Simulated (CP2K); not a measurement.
**PM3 run of CH2BNSe (SMILES B1N=C[Se]1)**

Aim: the vertical singlet–triplet gap of CH2BNSe at PM3, from 2 runs. 

The results are computed with CP2K 2026.2.

7 further runs of the same task are left out: 3 that didn't finish, 4 set aside as unsound or not needed.

## (1) Starting point

CH2BNSe has 6 atoms, charge 0, and is taken as a singlet. SMILES: `B1N=C[Se]1`. The shape comes from GFN2-xTB, which is rough for such elements, and wasn't checked as a minimum.

Bond lengths: B1–N2 1.435 Å, N2–C3 1.279 Å, B1–Se4 1.992 Å, C3–Se4 1.930 Å, B1–H5 1.159 Å, C3–H6 1.083 Å. Angles: B1–N2–C3 83.4°, N2–B1–Se4 101.2°, N2–C3–Se4 111.1°, B1–Se4–C3 54.9°, N2–B1–H5 127.7°, Se4–B1–H5 127.0°, N2–C3–H6 126.1°, Se4–C3–H6 122.4°.

## (2) Energy and gradient at PM3

molecule.xyz

```xyz
6

B     -0.476210     0.717520    -0.391650
N      0.645950     0.761360     0.502360
C      0.490520    -0.507870     0.523250
Se    -1.342660    -0.989210     0.159350
H     -0.595470     1.263920    -1.406480
H      1.277870    -1.245730     0.613180
```

run.inp

```
&GLOBAL
  PROJECT_NAME run
  RUN_TYPE ENERGY_FORCE
  PRINT_LEVEL MEDIUM
&END GLOBAL
&FORCE_EVAL
  METHOD Quickstep
  &DFT
    # Quickstep
    &QS
      METHOD PM3
      EPS_DEFAULT 1.0E-10
      &SE
        &COULOMB
          CUTOFF [angstrom] 50
          RC_RANGE [angstrom] 0
        &END COULOMB
        &EXCHANGE
          CUTOFF [angstrom] 50
          RC_RANGE [angstrom] 0
        &END EXCHANGE
      &END SE
    &END QS
    # no periodic images
    &POISSON
      PERIODIC NONE
      POISSON_SOLVER ANALYTIC
    &END POISSON
    # SCF settings
    &SCF
      SCF_GUESS ATOMIC
      EPS_SCF 1.0E-06
      MAX_SCF 100
      &DIAGONALIZATION
        ALGORITHM STANDARD
      &END DIAGONALIZATION
      &MIXING
        METHOD DIRECT_P_MIXING
        ALPHA 0.4
      &END MIXING
    &END SCF
    &PRINT
      &MOMENTS
        PERIODIC F
        REFERENCE COM
        MAX_MOMENT 1
      &END MOMENTS
      &MO ON
        ENERGIES T
        OCCUPATION_NUMBERS T
        NDIGITS 6
        &EACH
          QS_SCF 0
        &END EACH
        ADD_LAST NUMERIC
      &END MO
      &HIRSHFELD OFF
      &END HIRSHFELD
    &END PRINT
  &END DFT
  &SUBSYS
    &CELL
      ABC 18.6 18.5 18
      PERIODIC NONE
    &END CELL
    &TOPOLOGY
      COORD_FILE_NAME molecule.xyz
      COORD_FILE_FORMAT XYZ
      &CENTER_COORDINATES
      &END CENTER_COORDINATES
    &END TOPOLOGY
  &END SUBSYS
  &PRINT
    &FORCES ON
    &END FORCES
  &END PRINT
&END FORCE_EVAL
```

The run is started by

```console
$ OMP_NUM_THREADS=1 cp2k.psmp -i run.inp -o run.out
```

What it wrote:

```text
CP2K| version string:                                       CP2K version 2026.2
[...]
 GLOBAL| Method name                                                        CP2K
[...]
 GLOBAL| Run type                                                   ENERGY_FORCE
[...]
                             - Atoms:                                          6
[...]
                             - Spherical basis functions:                     18
[...]
 Number of electrons:                                                         20
[...]
     1 P_Mix/Diag. 0.40E+00    0.0     0.80473976       -16.5506599354 -1.66E+01
[...]
    23 DIIS/Diag.  0.79E-07    0.0     0.00000027       -20.6679755336 -8.78E-13
  *** SCF run converged in    23 steps ***
  Core-core repulsion energy [eV]:                            956.04314501375939
  Core Hamiltonian energy [eV]:                              -887.45336728843472
  Two-electron integral energy [eV]:                        -1261.98798701709916
  Electronic energy [eV]:                                   -1518.44736079698441
  Total energy [eV]:                                         -562.40421578322503
  Atomic reference energy [eV]:                               564.94350548999341
  Heat of formation [kcal/mol]:                                58.55741638147514
[...]
 SE_DIPOLE| Moment [Debye]         -0.32659044       0.26284533       0.68350354
 SE_DIPOLE| Derivative [a.u.]       0.00000000       0.00000000       0.00000000
 ENERGY| Total FORCE_EVAL ( QS ) energy [hartree]            -20.667975533619142
 FORCES| Atomic forces [hartree/bohr]
 FORCES|   Atom     x               y               z               |f|
 FORCES|      1 -3.97079008E-02  2.17529105E-02 -2.21845730E-02   5.04188634E-02
 FORCES|      2  2.03934017E-02  2.84394713E-02  1.14131121E-02   3.68096929E-02
 FORCES|      3  2.67344153E-02 -5.61068526E-02  1.58941775E-02   6.41508593E-02
 FORCES|      4 -8.37359563E-03 -1.71467461E-03 -1.04463349E-03   8.61095070E-03
 FORCES|      5 -2.97829909E-03  1.03892871E-02 -1.23449722E-02   1.64074949E-02
 FORCES|      6  3.93197851E-03 -2.76014173E-03  8.26688920E-03   9.56139605E-03
 FORCES| Sum     7.49400542E-16 -4.44089210E-16 -9.02056208E-17
 FORCES| Total atomic force                                       8.75758786E-16
[...]
```

Run time: 0.89 s. Hardware: 1 thread of Intel Xeon Platinum 8375C at 2.90GHz (Ice Lake), shared host; peak memory 0.18 GiB.

## (3) The triplet, same level

molecule.xyz is that of step 2.

molecule.inp

```
&global
  project molecule
  run_type ENERGY_FORCE
  print_level MEDIUM
&end global

&force_eval
  method QS
  &dft
    multiplicity 3
    spin_polarized T
    ! Quickstep
    &qs
      method PM3
      eps_default 1.0E-10
      &se
        &coulomb
          cutoff [angstrom] 50
          rc_range [angstrom] 0
        &end coulomb
        &exchange
          cutoff [angstrom] 50
          rc_range [angstrom] 0
        &end exchange
      &end se
    &end qs
    &poisson
      periodic NONE
      poisson_solver ANALYTIC
    &end poisson
    ! self-consistent field
    &scf
      scf_guess ATOMIC
      eps_scf 1.0E-06
      max_scf 40
      &ot
        minimizer DIIS
        preconditioner FULL_ALL
      &end ot
      &outer_scf
        eps_scf 1.0E-06
        max_scf 8
      &end outer_scf
    &end scf
    &print
      &moments
        periodic F
        reference COM
        max_moment 1
      &end moments
      &mo_cubes
        nlumo 5
        nhomo -1
        write_cube F
      &end mo_cubes
      &hirshfeld OFF
      &end hirshfeld
    &end print
  &end dft
  &subsys
    &cell
      abc 18.6 18.5 18
      periodic NONE
    &end cell
    &topology
      coord_file_name molecule.xyz
      coord_file_format XYZ
      &center_coordinates
      &end center_coordinates
    &end topology
  &end subsys
  &print
    &forces ON
    &end forces
  &end print
&end force_eval
```

The run is started by

```console
$ OMP_NUM_THREADS=1 cp2k.psmp -i molecule.inp > molecule.out 2>&1
```

What it wrote:

```text
CP2K| version string:                                       CP2K version 2026.2
[...]
 GLOBAL| Method name                                                        CP2K
[...]
 GLOBAL| Run type                                                   ENERGY_FORCE
[...]
                             - Atoms:                                          6
[...]
                             - Spherical basis functions:                     18
[...]
 Number of electrons:                                                         11
[...]
     1 OT DIIS     0.15E+00    0.0     0.16690924       -17.9488506620 -1.79E+01
[...]
    23 OT DIIS     0.15E+00    0.0     0.00000093       -20.6476703607 -1.08E-10
  *** SCF run converged in    23 steps ***
  Core-core repulsion energy [eV]:                            956.04314501375939
  Core Hamiltonian energy [eV]:                              -880.50081168415829
  Two-electron integral energy [eV]:                        -1274.78803451523777
  Electronic energy [eV]:                                   -1517.89482894177718
  Total energy [eV]:                                         -561.85168392801791
  Atomic reference energy [eV]:                               564.94350548999341
  Heat of formation [kcal/mol]:                                71.29910466664791
[...]
 SE_DIPOLE| Moment [Debye]          0.71511437       0.67416733       0.51897094
 SE_DIPOLE| Derivative [a.u.]       0.00000000       0.00000000       0.00000000
 *** WARNING in qs_scf_post_se.F:140 :: Printing of MO cube files not ***
 *** implemented for Semi-Empirical method.                           ***
 ENERGY| Total FORCE_EVAL ( QS ) energy [hartree]            -20.647670360792045
 FORCES| Atomic forces [hartree/bohr]
 FORCES|   Atom     x               y               z               |f|
 FORCES|      1 -1.52568215E-02 -5.33511113E-03 -1.08723477E-02   1.94792699E-02
 FORCES|      2  1.68213403E-02  3.87346013E-02  2.08799385E-02   4.71094328E-02
 FORCES|      3 -3.74756217E-04 -4.70907279E-02 -1.61673969E-02   4.97901779E-02
 FORCES|      4 -8.93459356E-06  2.20573482E-03  7.62228995E-03   7.93502678E-03
 FORCES|      5 -3.81871406E-03  1.18675071E-02 -1.20556770E-02   1.73424234E-02
 FORCES|      6  2.63788606E-03 -3.82004202E-04  1.05931931E-02   1.09233745E-02
 FORCES| Sum     1.94289029E-16 -8.32667268E-16  2.08166817E-17
 FORCES| Total atomic force                                       8.55287286E-16
[...]
```

It took 1.9 s on 1 thread of Intel Xeon Platinum 8375C at 2.90GHz (Ice Lake), shared host; peak memory 0.19 GiB.

## (4) Results

Level: PM3.

| quantity | value |
| --- | --- |
| singlet: total energy | -20.66798 Eh |
| singlet: dipole moment | 0.80 D |
| singlet: HOMO energy | -9.64 eV |
| singlet: heat of formation at this unrelaxed shape | 58.6 kcal/mol |
| singlet: largest force on an atom | 3.299 eV/Å |
| triplet: total energy | -20.64767 Eh |
| triplet: dipole moment | 1.11 D |
| triplet: heat of formation at this unrelaxed shape | 71.3 kcal/mol |
| triplet: largest force on an atom | 2.560 eV/Å |
| vertical energy of the triplet above the singlet | 0.553 eV |

At this shape the triplet lies 0.55 eV (53.3 kJ/mol) above the singlet. The largest force (singlet) is 3.30 eV/Å: the shape isn't a stationary point for this species at this level.
